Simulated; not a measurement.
# AlCd: one candidate structure, part 2 of 3

Where does AlCd go from the start given, FeB type (Pnma, No. 62)?

DFT PBE, scalar-relativistic, plane waves, PAW. Earlier steps stand in the parts before.

## (3) A loose first relaxation

Contents of input.yaml:

```yaml
crystal:
  lattice:
    - [7.4398639822, 0.0, 0.0]
    - [0.0, 3.9886877691, 0.0]
    - [0.0, 0.0, 5.4874920327]
  atoms:
    - { symbol: Al, position: [0.18, 0.25, 0.125] }
    - { symbol: Al, position: [0.82, 0.75, 0.875] }
    - { symbol: Al, position: [0.32, 0.75, 0.625] }
    - { symbol: Al, position: [0.68, 0.25, 0.375] }
    - { symbol: Cd, position: [0.036, 0.25, 0.61] }
    - { symbol: Cd, position: [0.964, 0.75, 0.39] }
    - { symbol: Cd, position: [0.464, 0.75, 0.11] }
    - { symbol: Cd, position: [0.536, 0.25, 0.89] }
basis:
  ecutwfc: 420
kpoints:
  mp_grid: { grid: [4, 4, 4] }
hamiltonian:
  xc: pbe
scf:
  occupations: { method: gaussian, width: 0.1 }
  lower_state_search: "off"
output:
  forces: true
  stress: true
  eigenvalues: true
relax:
  adjacent_minimum: "off"
  f_tol: 0.04
  max_steps: 70
  cell: { stress_tol: 0.4 }
```

On the command line:

```
$ dft run input.yaml --threads 1 --pin off --max-ram 2560MiB --backend cpu --events-out ev --progress --plain --runs-dir out
```

What it wrote:

```text
Warning: RAYON_NUM_THREADS=1 ignored (pool sized by the plan → 1); use --threads N
Engine: dft, x86_64-unknown-linux-gnu
Pseudopotentials: kind: paw
Pseudopotential: Al, paw, valence charge 3, recommended cutoff 420 eV (normal), Al.paw
Pseudopotential: Cd, paw, valence charge 20, recommended cutoff 420 eV (normal), Cd.paw
Functional definition: PBE
  parameter kappa = 0.804
  parameter beta = 0.06672455060314922
  exchange = pbe_x(kappa = kappa, mu = beta*pi^2/3)
  correlation = pbe_c(beta = beta)
Crystal: 8 atoms, lattice volume = 162.843 Å³
Basis set: ecut = 420 eV, 3199 PW (Γ), exchange–correlation on 100×54×80 points (8 copies of the dense FFT grid, shifted against one another)
Bands: 56, of which v1, the nominal top of the filled ones, is band 46 counted from 1 (45 counted from 0)
Symmetry: 8 space group operations
Space group: Pnma (ITA 62), of the structure as read, at distance tolerance 5.5e-5 Å
k-points: 27 of 64
Non-local potential: Al, projectors of the file, l = 0: 2, l = 1: 2, l = 2: 1
Non-local potential: Cd, projectors of the file, l = 0: 3, l = 1: 2, l = 2: 2, l = 3: 1
PAW form: soft (Blöchl's): semilocal exchange-correlation on the pseudo side does not see the compensation charge
PAW one-centre angular grid: Al, 110 points (default); XC on 64 Gauss nodes
PAW one-centre angular grid: Cd, 590 points (default); XC on 64 Gauss nodes
Initial density: superposition of atomic densities (neutral atoms: chi_scale 0, normalization atom), corrected by the library's trained network
Initial wavefunctions: pseudopotential atomic-orbital guess
Functional: x = pbe(κ = 0.804, μ = 0.2195149727645171), c = pbe(β = 0.06672455060314922)
SCF iter   1: F=—  HF=-35162.535179 eV  |F-HF|=—  |Δ(HF+E_count)|=         —  Δρ=2.35e-3  dr2=1.34e-2  ethr=1.77e-3  ⟨swp⟩=7.9  Hψ=5863  notcnv=0  defer=4
preconditioner: auto → Kerker (q_TF=auto, 2.481 Å⁻¹)  [metal: Δε(μ)=0.115 eV  Ē_g=10.487 eV  σ=0.100 eV  W_gap=0.45  n_scr=42 (ndim 8)  ℏωp=22.5 eV  f_vac=0.000  D(μ)=3.73/eV (n_scr^D=20)]
SCF iter   2: F=—  HF=-35162.536617 eV  |F-HF|=—  |Δ(HF+E_count)|=   1.44e-3  Δρ=1.36e-3  dr2=5.57e-3  ethr=1.45e-5  ⟨swp⟩=2.0  Hψ=2319  notcnv=0  defer=7
SCF iter   3: F=—  HF=-35162.535671 eV  |F-HF|=—  |Δ(HF+E_count)|=   9.47e-4  Δρ=6.47e-4  dr2=1.06e-3  ethr=6.06e-6  ⟨swp⟩=2.0  Hψ=1621  notcnv=0  defer=7
SCF iter   4: F=—  HF=-35162.535370 eV  |F-HF|=—  |Δ(HF+E_count)|=   3.00e-4  Δρ=1.87e-4  dr2=8.92e-5  ethr=1.15e-6  ⟨swp⟩=2.3  Hψ=2231  notcnv=0  defer=7
SCF iter   5: F=—  HF=-35162.535406 eV  |F-HF|=—  |Δ(HF+E_count)|=   3.61e-5  Δρ=5.82e-5  dr2=4.34e-6  ethr=9.70e-8  ⟨swp⟩=2.0  Hψ=2227  notcnv=0  defer=7
SCF iter   6: F=—  HF=-35162.535406 eV  |F-HF|=—  |Δ(HF+E_count)|=   3.36e-7  Δρ=1.68e-5  dr2=6.63e-7  ethr=4.72e-9  ⟨swp⟩=2.2  Hψ=2406  notcnv=0  defer=7
SCF iter   7: F=-35162.535407 eV  HF=-35162.535407 eV  |F-HF|=5.09e-10  |Δ(HF+E_count)|=   8.79e-8  Δρ=3.94e-6  dr2=2.60e-8  ethr=1.09e-10  ⟨swp⟩=7.6  Hψ=6204  notcnv=0
SCF 1 converged in 7 iterations: F = -35162.535407 eV  dr2 = 2.60e-8
relax step   1: F+E_penalty+E_count = -35162.53540658 eV  Δ(F+E_penalty+E_count) = +0.000e0 eV  max|allowed force component| = 4.074e0 eV/Å  Δτ_max = 0.0000 Å  P = +12.077 GPa  Ω = 162.843 Å³  (7 SCF iters, dr2 threshold 1.00e-7 eV, accepted)
Crystal: 8 atoms, lattice volume = 170.940 Å³
Basis set: ecut = 420 eV, 3331 PW (Γ), exchange–correlation on 100×54×80 points (8 copies of the dense FFT grid, shifted against one another)
Initial density: handed on by an earlier stage of this run
Initial wavefunctions: those handed on with the density
iter 1 solved again at ethr=7.61e-5 eV; its pass at ethr=3.10e-3 eV (dr2=7.00e-2 eV) is discarded
SCF iter   1: F=—  HF=-35165.095987 eV  |F-HF|=—  |Δ(HF+E_count)|=         —  Δρ=6.83e-3  dr2=7.10e-2  ethr=7.61e-5  ⟨swp⟩=1.2  Hψ=7918  notcnv=0
preconditioner: auto → Kerker (q_TF=auto, 2.461 Å⁻¹)  [metal: Δε(μ)=0.072 eV  Ē_g=10.138 eV  σ=0.100 eV  W_gap=0.37  n_scr=42 (ndim 8)  ℏωp=22.0 eV  f_vac=0.000  D(μ)=3.91/eV (n_scr^D=20)]
SCF iter   2: F=—  HF=-35165.082096 eV  |F-HF|=—  |Δ(HF+E_count)|=   1.39e-2  Δρ=3.35e-3  dr2=1.71e-2  ethr=7.61e-5  ⟨swp⟩=2.3  Hψ=2177  notcnv=0
SCF iter   3: F=—  HF=-35165.080053 eV  |F-HF|=—  |Δ(HF+E_count)|=   2.04e-3  Δρ=1.05e-3  dr2=1.98e-3  ethr=1.86e-5  ⟨swp⟩=2.3  Hψ=2327  notcnv=0
SCF iter   4: F=—  HF=-35165.079924 eV  |F-HF|=—  |Δ(HF+E_count)|=   1.29e-4  Δρ=2.30e-4  dr2=1.14e-4  ethr=2.15e-6  ⟨swp⟩=2.6  Hψ=2319  notcnv=0
SCF iter   5: F=—  HF=-35165.079832 eV  |F-HF|=—  |Δ(HF+E_count)|=   9.24e-5  Δρ=5.67e-5  dr2=5.73e-6  ethr=1.23e-7  ⟨swp⟩=2.0  Hψ=2208  notcnv=0
SCF iter   6: F=-35165.079832 eV  HF=-35165.079832 eV  |F-HF|=3.40e-8  |Δ(HF+E_count)|=   1.84e-7  Δρ=1.16e-5  dr2=2.86e-7  ethr=8.70e-10  ⟨swp⟩=6.7  Hψ=6043  notcnv=0
SCF 2 converged in 6 iterations: F = -35165.079832 eV  dr2 = 2.86e-7
relax step   2: F+E_penalty+E_count = -35165.07983188 eV  Δ(F+E_penalty+E_count) = -2.544e0 eV  max|allowed force component| = 1.177e0 eV/Å  Δτ_max = 0.1653 Å  P = +2.279 GPa  Ω = 170.940 Å³  energy of the carried Pulay correction = -2.990e-3 eV  (6 SCF iters, dr2 threshold 8.00e-7 eV, accepted)
Crystal: 8 atoms, lattice volume = 168.791 Å³
Basis set: ecut = 420 eV, 3295 PW (Γ), exchange–correlation on 100×54×80 points (8 copies of the dense FFT grid, shifted against one another)
iter 1 solved again at ethr=1.24e-5 eV; its pass at ethr=3.10e-3 eV (dr2=1.14e-2 eV) is discarded
SCF iter   1: F=—  HF=-35165.434423 eV  |F-HF|=—  |Δ(HF+E_count)|=         —  Δρ=2.84e-3  dr2=1.15e-2  ethr=1.24e-5  ⟨swp⟩=2.1  Hψ=7213  notcnv=0
preconditioner: auto → Kerker (q_TF=auto, 2.466 Å⁻¹)  [metal: Δε(μ)=0.027 eV  Ē_g=10.013 eV  σ=0.100 eV  W_gap=0.15  n_scr=42 (ndim 8)  ℏωp=22.1 eV  f_vac=0.000  D(μ)=5.75/eV (n_scr^D=42)]
SCF iter   2: F=—  HF=-35165.433635 eV  |F-HF|=—  |Δ(HF+E_count)|=   7.88e-4  Δρ=1.76e-3  dr2=4.95e-3  ethr=1.24e-5  ⟨swp⟩=1.0  Hψ=1512  notcnv=0
SCF iter   3: F=—  HF=-35165.433269 eV  |F-HF|=—  |Δ(HF+E_count)|=   3.66e-4  Δρ=2.50e-4  dr2=1.66e-4  ethr=5.38e-6  ⟨swp⟩=3.0  Hψ=2351  notcnv=0
SCF iter   4: F=—  HF=-35165.433287 eV  |F-HF|=—  |Δ(HF+E_count)|=   1.78e-5  Δρ=9.93e-5  dr2=1.53e-5  ethr=1.80e-7  ⟨swp⟩=2.1  Hψ=2173  notcnv=0
SCF iter   5: F=—  HF=-35165.433283 eV  |F-HF|=—  |Δ(HF+E_count)|=   3.48e-6  Δρ=3.47e-5  dr2=2.34e-6  ethr=1.67e-8  ⟨swp⟩=2.0  Hψ=2440  notcnv=0
SCF iter   6: F=-35165.433283 eV  HF=-35165.433283 eV  |F-HF|=1.28e-8  |Δ(HF+E_count)|=   1.83e-7  Δρ=9.65e-6  dr2=1.90e-7  ethr=8.70e-10  ⟨swp⟩=6.4  Hψ=5595  notcnv=0
SCF 3 converged in 6 iterations: F = -35165.433283 eV  dr2 = 1.90e-7
relax step   3: F+E_penalty+E_count = -35165.43328307 eV  Δ(F+E_penalty+E_count) = -3.535e-1 eV  max|allowed force component| = 2.900e-1 eV/Å  Δτ_max = 0.0929 Å  P = +2.074 GPa  Ω = 168.791 Å³  energy of the carried Pulay correction = -2.211e-3 eV  (6 SCF iters, dr2 threshold 8.00e-7 eV, accepted)
[... from here on, the SCF cycles and remarks between the steps are left out ...]
relax step   4: F+E_penalty+E_count = -35165.77777772 eV  Δ(F+E_penalty+E_count) = -3.445e-1 eV  max|allowed force component| = 1.339e-1 eV/Å  Δτ_max = 0.1229 Å  P = +0.964 GPa  Ω = 169.803 Å³  energy of the carried Pulay correction = -2.579e-3 eV  (6 SCF iters, dr2 threshold 8.00e-7 eV, accepted)
relax step   5: F+E_penalty+E_count = -35165.78674699 eV  Δ(F+E_penalty+E_count) = -8.969e-3 eV  max|allowed force component| = 1.016e-1 eV/Å  Δτ_max = 0.0524 Å  P = +1.118 GPa  Ω = 167.657 Å³  energy of the carried Pulay correction = -1.795e-3 eV  (6 SCF iters, dr2 threshold 8.00e-7 eV, accepted)
relax step   6: F+E_penalty+E_count = -35165.85658948 eV  Δ(F+E_penalty+E_count) = -6.984e-2 eV  max|allowed force component| = 8.669e-2 eV/Å  Δτ_max = 0.0758 Å  P = -0.135 GPa  Ω = 171.732 Å³  energy of the carried Pulay correction = -3.275e-3 eV  (6 SCF iters, dr2 threshold 8.00e-7 eV, accepted)
relax step   7: F+E_penalty+E_count = -35165.97012217 eV  Δ(F+E_penalty+E_count) = -1.135e-1 eV  max|allowed force component| = 1.476e-1 eV/Å  Δτ_max = 0.1907 Å  P = -0.579 GPa  Ω = 173.148 Å³  energy of the carried Pulay correction = -3.780e-3 eV  (7 SCF iters, dr2 threshold 6.98e-7 eV, accepted)
relax step   8: F+E_penalty+E_count = -35166.09623902 eV  Δ(F+E_penalty+E_count) = -1.261e-1 eV  max|allowed force component| = 2.978e-1 eV/Å  Δτ_max = 0.1939 Å  P = -0.458 GPa  Ω = 173.522 Å³  energy of the carried Pulay correction = -3.913e-3 eV  (7 SCF iters, dr2 threshold 8.00e-7 eV, accepted)
relax step   9: F+E_penalty+E_count = -35166.25795881 eV  Δ(F+E_penalty+E_count) = -1.617e-1 eV  max|allowed force component| = 1.244e-1 eV/Å  Δτ_max = 0.1984 Å  P = -0.636 GPa  Ω = 173.102 Å³  energy of the carried Pulay correction = -3.764e-3 eV  (6 SCF iters, dr2 threshold 8.00e-7 eV, accepted)
relax step  10: F+E_penalty+E_count = -35166.29706748 eV  Δ(F+E_penalty+E_count) = -3.911e-2 eV  max|allowed force component| = 1.196e-1 eV/Å  Δτ_max = 0.1926 Å  P = +0.169 GPa  Ω = 171.209 Å³  energy of the carried Pulay correction = -3.087e-3 eV  (6 SCF iters, dr2 threshold 8.00e-7 eV, accepted)
relax step  11: F+E_penalty+E_count = -35166.29759897 eV  Δ(F+E_penalty+E_count) = -5.315e-4 eV  max|allowed force component| = 1.280e-1 eV/Å  Δτ_max = 0.1256 Å  P = +0.225 GPa  Ω = 169.843 Å³  energy of the carried Pulay correction = -2.593e-3 eV  (6 SCF iters, dr2 threshold 8.00e-7 eV, accepted)
relax step  12: F+E_penalty+E_count = -35166.20909167 eV  Δ(F+E_penalty+E_count) = +8.851e-2 eV  max|allowed force component| = 5.725e-2 eV/Å  Δτ_max = 0.1712 Å  P = -0.207 GPa  Ω = 172.750 Å³  energy of the carried Pulay correction = -3.639e-3 eV  (7 SCF iters, dr2 threshold 8.00e-7 eV, rejected (line search))
relax step  13: F+E_penalty+E_count = -35166.31644027 eV  Δ(F+E_penalty+E_count) = -1.884e-2 eV  max|allowed force component| = 3.470e-2 eV/Å  Δτ_max = 0.0853 Å  P = -0.169 GPa  Ω = 171.678 Å³  energy of the carried Pulay correction = -3.255e-3 eV  (8 SCF iters, accepted)
relax step  14: F+E_penalty+E_count = -35166.31664079 eV  Δ(F+E_penalty+E_count) = -2.005e-4 eV  max|allowed force component| = 1.482e-2 eV/Å  Δτ_max = 0.0258 Å  P = +0.199 GPa  Ω = 170.833 Å³  energy of the carried Pulay correction = -2.951e-3 eV  (5 SCF iters, dr2 threshold 4.84e-7 eV, rejected (line search))
relax step  15: F+E_penalty+E_count = -35166.32138251 eV  Δ(F+E_penalty+E_count) = -4.942e-3 eV  max|allowed force component| = 3.810e-3 eV/Å  Δτ_max = 0.0248 Å  P = -0.044 GPa  Ω = 171.455 Å³  energy of the carried Pulay correction = -3.175e-3 eV  (6 SCF iters, accepted)
Basis set: ecut = 420 eV, 3335 PW (Γ), exchange–correlation on 96×60×80 points (8 copies of the dense FFT grid, shifted against one another)
Initial wavefunctions: pseudopotential atomic-orbital guess (no wavefunctions were taken with the density)
iter 1 solved again at ethr=3.59e-8 eV; its pass at ethr=3.10e-3 eV (dr2=3.30e-5 eV) is discarded
SCF iter   1: F=—  HF=-35166.327090 eV  |F-HF|=—  |Δ(HF+E_count)|=         —  Δρ=1.71e-4  dr2=7.09e-6  ethr=3.59e-8  ⟨swp⟩=3.0  Hψ=9596  notcnv=0
preconditioner: auto → Resta (q_TF=auto, 2.459 Å⁻¹)  ε∞=6.0  [insulator: Δε(μ)=0.169 eV  Ē_g=9.820 eV  σ=0.100 eV  W_gap=0.72  n_scr=42 (ndim 8)  ℏωp=22.0 eV  f_vac=0.000  D(μ)=0.97/eV (n_scr^D=2)  ε∞_Penn≈6.0]
SCF iter   2: F=—  HF=-35166.327012 eV  |F-HF|=—  |Δ(HF+E_count)|=   7.86e-5  Δρ=8.81e-5  dr2=1.81e-6  ethr=7.70e-9  ⟨swp⟩=2.7  Hψ=2224  notcnv=0
SCF iter   3: F=—  HF=-35166.327019 eV  |F-HF|=—  |Δ(HF+E_count)|=   7.53e-6  Δρ=7.52e-6  dr2=3.50e-8  ethr=1.97e-9  ⟨swp⟩=2.0  Hψ=2319  notcnv=0
SCF iter   4: F=-35166.327019 eV  HF=-35166.327019 eV  |F-HF|=2.79e-9  |Δ(HF+E_count)|=   2.69e-8  Δρ=1.66e-6  dr2=2.00e-9  ethr=5.57e-12  ⟨swp⟩=5.8  Hψ=5534  notcnv=0
SCF 16 converged in 4 iterations: F = -35166.327019 eV  dr2 = 2.00e-9
relax step  16: F+E_penalty+E_count = -35166.32701910 eV  Δ(F+E_penalty+E_count) = -5.637e-3 eV  max|allowed force component| = 4.157e-3 eV/Å  Δτ_max = 0.0000 Å  P = -0.019 GPa  Ω = 171.455 Å³  stress off target by 7.25e-2 GPa  SCF on the basis re-selected at this cell (its energy is not comparable with the rows above)  (4 SCF iters)
basis re-selected at this cell: Δ(F+E_penalty+E_count) = -5.637e-3 eV, ΔP = +0.024 GPa vs the last step (what re-selecting the basis moved, of the pressure what is left beyond the Pulay correction that the steps carried, after the strain that the cell walked since its last selection, with what the two solves' SCF thresholds leave and, on support functions, any second-order correction that the steps lacked; it is no measure of the basis error at this ecutwfc). The dense FFT grid was sized anew with the basis: this SCF ran on 48×30×40 points, the steps before it on 50×27×40, so part of this shift can come from that change (see relax.cell in the input reference). This SCF's stress stands 7.25e-2 GPa from its target on what of the cell is left free (relax.cell.stress_tol is 4.00e-1 GPa) and its largest allowed force component is 4.16e-3 eV/Å (relax.f_tol is 4.00e-2 eV/Å): within both
SCF converged after 4 iterations
Free energy (F): -35166.327019 eV
Harris-Foulkes:  -35166.327019 eV  (|F-HF|=2.79e-9)
Internal energy: -35166.322184 eV  (E = F + TS)
E sigma→0 (E₀):  -35166.324602 eV
Entropy (-TS):   -0.004835 eV (-0.604 meV/atom)
Fermi energy:    10.074597 eV
--- Per-component energies (eV) ---
  E_band       = -1859.017473
  E_kinetic    = 2102.777189
  E_local      = -15210.464123  (includes V_loc(G=0)·N_el)
  E_nonlocal   = 169.597126
  E_hartree    = 7122.314467
  E_xc         = -863.937006
  E_vxc        = -999.873828  (∫ρ·V_xc dr)
  E_paw        = -18196.095794  (= ΣΔE_a)
  E_vpaw       = -2165.681716  (= ΣTr[D̂ρ^β])
  E_aug_tail   = 0.000046  (compensation charges beyond the density's cutoff)
  E_ewald      = -10290.514090
  E_smearing   = -0.004835  (= −TS)
  E_closure    = -0.000000  (closes the sum)
  Σ components = -35166.327019   (vs F -35166.327019, Δ=0.00e0)
--- Forces (eV/Å), atoms counted from 1 ---
  atom   1  Al     0.00296098    -0.00000000    -0.00207219
  atom   2  Al    -0.00296098     0.00000000     0.00207219
  atom   3  Al    -0.00296098    -0.00000000    -0.00207219
  atom   4  Al     0.00296098     0.00000000     0.00207219
  atom   5  Cd    -0.00048795     0.00000000     0.00415672
  atom   6  Cd     0.00048795    -0.00000000    -0.00415672
  atom   7  Cd     0.00048795     0.00000000     0.00415672
  atom   8  Cd    -0.00048795    -0.00000000    -0.00415672
  max |Σ_I F_I| component: 8.67e-19 eV/Å
--- Stress (GPa, compression-positive) ---
       -0.072501      -0.000000       0.000000
       -0.000000      -0.010854      -0.000000
        0.000000      -0.000000       0.026218
  P = ⅓ Tr σ = -0.0190 GPa (-0.190 kbar)
--- Band table (eV; the first three rows and the last of 27) ---
  k-point 0: bands = ["-92.8223", "-92.8223", "-92.8218", "-92.8217", "-53.8780", "-53.8775", "-53.8772", "-53.8767", "-53.8700", "-53.8695", "-53.8684", "-53.8679", "-53.8652", "-53.8648", "-53.8623", "-53.8618", "0.6996", "0.8852", "0.9197", "0.9662", "1.0144", "1.0739", "1.0979", "1.1177", "1.1467", "1.1766", "1.2200", "1.2230", "1.2417", "1.3311", "1.3378", "1.3654", "1.3767", "1.4354", "1.4436", "1.5579", "1.5700", "3.6168", "4.8319", "5.6343", "5.8077", "8.2267", "8.4748", "8.6545", "8.9625", "9.3941", "10.7759", "10.9277", "12.4136", "13.3724", "13.5246", "13.5911", "14.2484", "14.2890", "14.4525", "14.6365"]
  k-point 1: bands = ["-92.8223", "-92.8223", "-92.8218", "-92.8217", "-53.8779", "-53.8774", "-53.8773", "-53.8768", "-53.8699", "-53.8696", "-53.8684", "-53.8680", "-53.8651", "-53.8649", "-53.8622", "-53.8618", "0.8479", "0.8787", "0.9595", "0.9837", "1.0351", "1.0653", "1.1159", "1.1395", "1.1433", "1.1566", "1.2192", "1.2492", "1.2548", "1.2864", "1.3423", "1.4021", "1.4044", "1.4452", "1.4562", "1.5561", "1.5623", "3.3060", "4.3397", "5.0797", "6.4614", "7.2779", "8.2252", "8.9657", "10.5976", "10.6854", "10.6913", "11.7157", "12.0745", "12.7034", "13.5972", "13.6776", "13.8380", "14.1115", "14.4567", "14.5432"]
  k-point 2: bands = ["-92.8223", "-92.8223", "-92.8218", "-92.8218", "-53.8776", "-53.8776", "-53.8771", "-53.8771", "-53.8697", "-53.8697", "-53.8682", "-53.8682", "-53.8650", "-53.8650", "-53.8620", "-53.8620", "0.8905", "0.8905", "0.9786", "0.9786", "1.0702", "1.0702", "1.1208", "1.1208", "1.1715", "1.1715", "1.2239", "1.2239", "1.3252", "1.3252", "1.3583", "1.3583", "1.4707", "1.4707", "1.5553", "1.5553", "2.0368", "2.0368", "5.0183", "5.0183", "5.9279", "5.9279", "9.7972", "9.7972", "10.9209", "10.9209", "11.5312", "11.5312", "12.9015", "12.9015", "13.1489", "13.1489", "13.5135", "13.5135", "14.4938", "14.4938"]
  k-point 26: bands = ["-92.8220", "-92.8220", "-92.8220", "-92.8220", "-53.8774", "-53.8774", "-53.8774", "-53.8774", "-53.8697", "-53.8697", "-53.8697", "-53.8697", "-53.8630", "-53.8630", "-53.8630", "-53.8630", "0.9335", "0.9335", "0.9335", "0.9335", "1.1160", "1.1160", "1.1160", "1.1160", "1.2176", "1.2176", "1.2176", "1.2176", "1.3445", "1.3445", "1.3445", "1.3445", "1.4450", "1.4450", "1.4450", "1.4450", "4.7148", "4.7148", "4.7148", "4.7148", "5.5894", "5.5894", "5.5894", "5.5894", "11.2304", "11.2304", "11.2304", "11.2304", "12.0079", "12.0079", "12.0079", "12.0079", "13.7385", "13.7385", "13.7385", "13.7385"]
--- Relaxed structure (15 steps of the walk, 13 accepted, 1 SCFs on fresh bases) ---
  F+E_penalty+E_count = -35166.32701910 eV   max|allowed force component| = 4.157e-3 eV/Å   (the final SCF, on the basis selected at the relaxed cell)
  cell:  # Å, volume = 171.4546 Å³
    - [6.9083811763047125, 4.093301799682621e-32, -1.8367379870370737e-33]
    - [2.194516306036169e-32, 4.228185240472193, 2.871828444767975e-17]
    - [-1.3547405025330782e-33, 3.950957463261495e-17, 5.869741316347734]
  atoms:
    - { symbol: Al, position: [0.03996082045874114, 0.25, 0.13597347805039578] }
    - { symbol: Al, position: [0.960039179541259, 0.7499999999999999, 0.8640265219496044] }
    - { symbol: Al, position: [0.4600391795412587, 0.7499999999999999, 0.6359734780503958] }
    - { symbol: Al, position: [0.5399608204587409, 0.25, 0.3640265219496043] }
    - { symbol: Cd, position: [0.15330860733359072, 0.25, 0.6024171940230686] }
    - { symbol: Cd, position: [0.8466913926664094, 0.7499999999999999, 0.39758280597693163] }
    - { symbol: Cd, position: [0.34669139266640925, 0.7499999999999999, 0.10241719402306854] }
    - { symbol: Cd, position: [0.6533086073335905, 0.25, 0.8975828059769316] }
```

Run time: 6.7 min. Hardware: 1 thread of AMD EPYC 7R43 (Zen 3), shared host; peak memory 0.56 GiB.

Relaxation path:

| step | E - E(step 1) (eV/cell) | largest force component (eV/Å) | pressure (GPa) | volume (Å³) |
| --- | --- | --- | --- | --- |
| 1 | 0.0000 | 4.0742 | 12.08 | 162.84 |
| 2 | -2.5444 | 1.1772 | 2.28 | 170.94 |
| 3 | -2.8979 | 0.2900 | 2.07 | 168.79 |
| 4 | -3.2424 | 0.1339 | 0.96 | 169.80 |
| 5 | -3.2513 | 0.1016 | 1.12 | 167.66 |
| 6 | -3.3212 | 0.0867 | -0.14 | 171.73 |
| 7 | -3.4347 | 0.1476 | -0.58 | 173.15 |
| 8 | -3.5608 | 0.2978 | -0.46 | 173.52 |
| 9 | -3.7226 | 0.1244 | -0.64 | 173.10 |
| 10 | -3.7617 | 0.1196 | 0.17 | 171.21 |
| 11 | -3.7622 | 0.1280 | 0.23 | 169.84 |
| 12 | -3.6737 | 0.0572 | -0.21 | 172.75 |
| 13 | -3.7810 | 0.0347 | -0.17 | 171.68 |
| 14 | -3.7812 | 0.0148 | 0.20 | 170.83 |
| 15 | -3.7860 | 0.0038 | -0.04 | 171.45 |
| 16 | -3.7916 | 0.0042 | -0.02 | 171.45 |

Step 1 is the start. Step 16 repeats the geometry before it on a plane-wave basis chosen anew for that cell, so its energy need not be comparable with the rows above. Steps 12, 14 were tried and not accepted.

|  | before | after | change |
| --- | --- | --- | --- |
| a (Å) | 7.440 | 6.908 | -7.1 % |
| b (Å) | 3.989 | 4.228 | +6.0 % |
| c (Å) | 5.487 | 5.870 | +7.0 % |
| volume (Å³/atom) | 20.36 | 21.43 | +5.3 % |
| shortest distance (Å) | 2.392 | 2.706 | +13.1 % |
| space group (0.01 Å) | Pnma | Pnma | same |

The run keeps the 8 symmetry operations of the start, so it could not have lowered the symmetry.

[end of part 2 of 3]
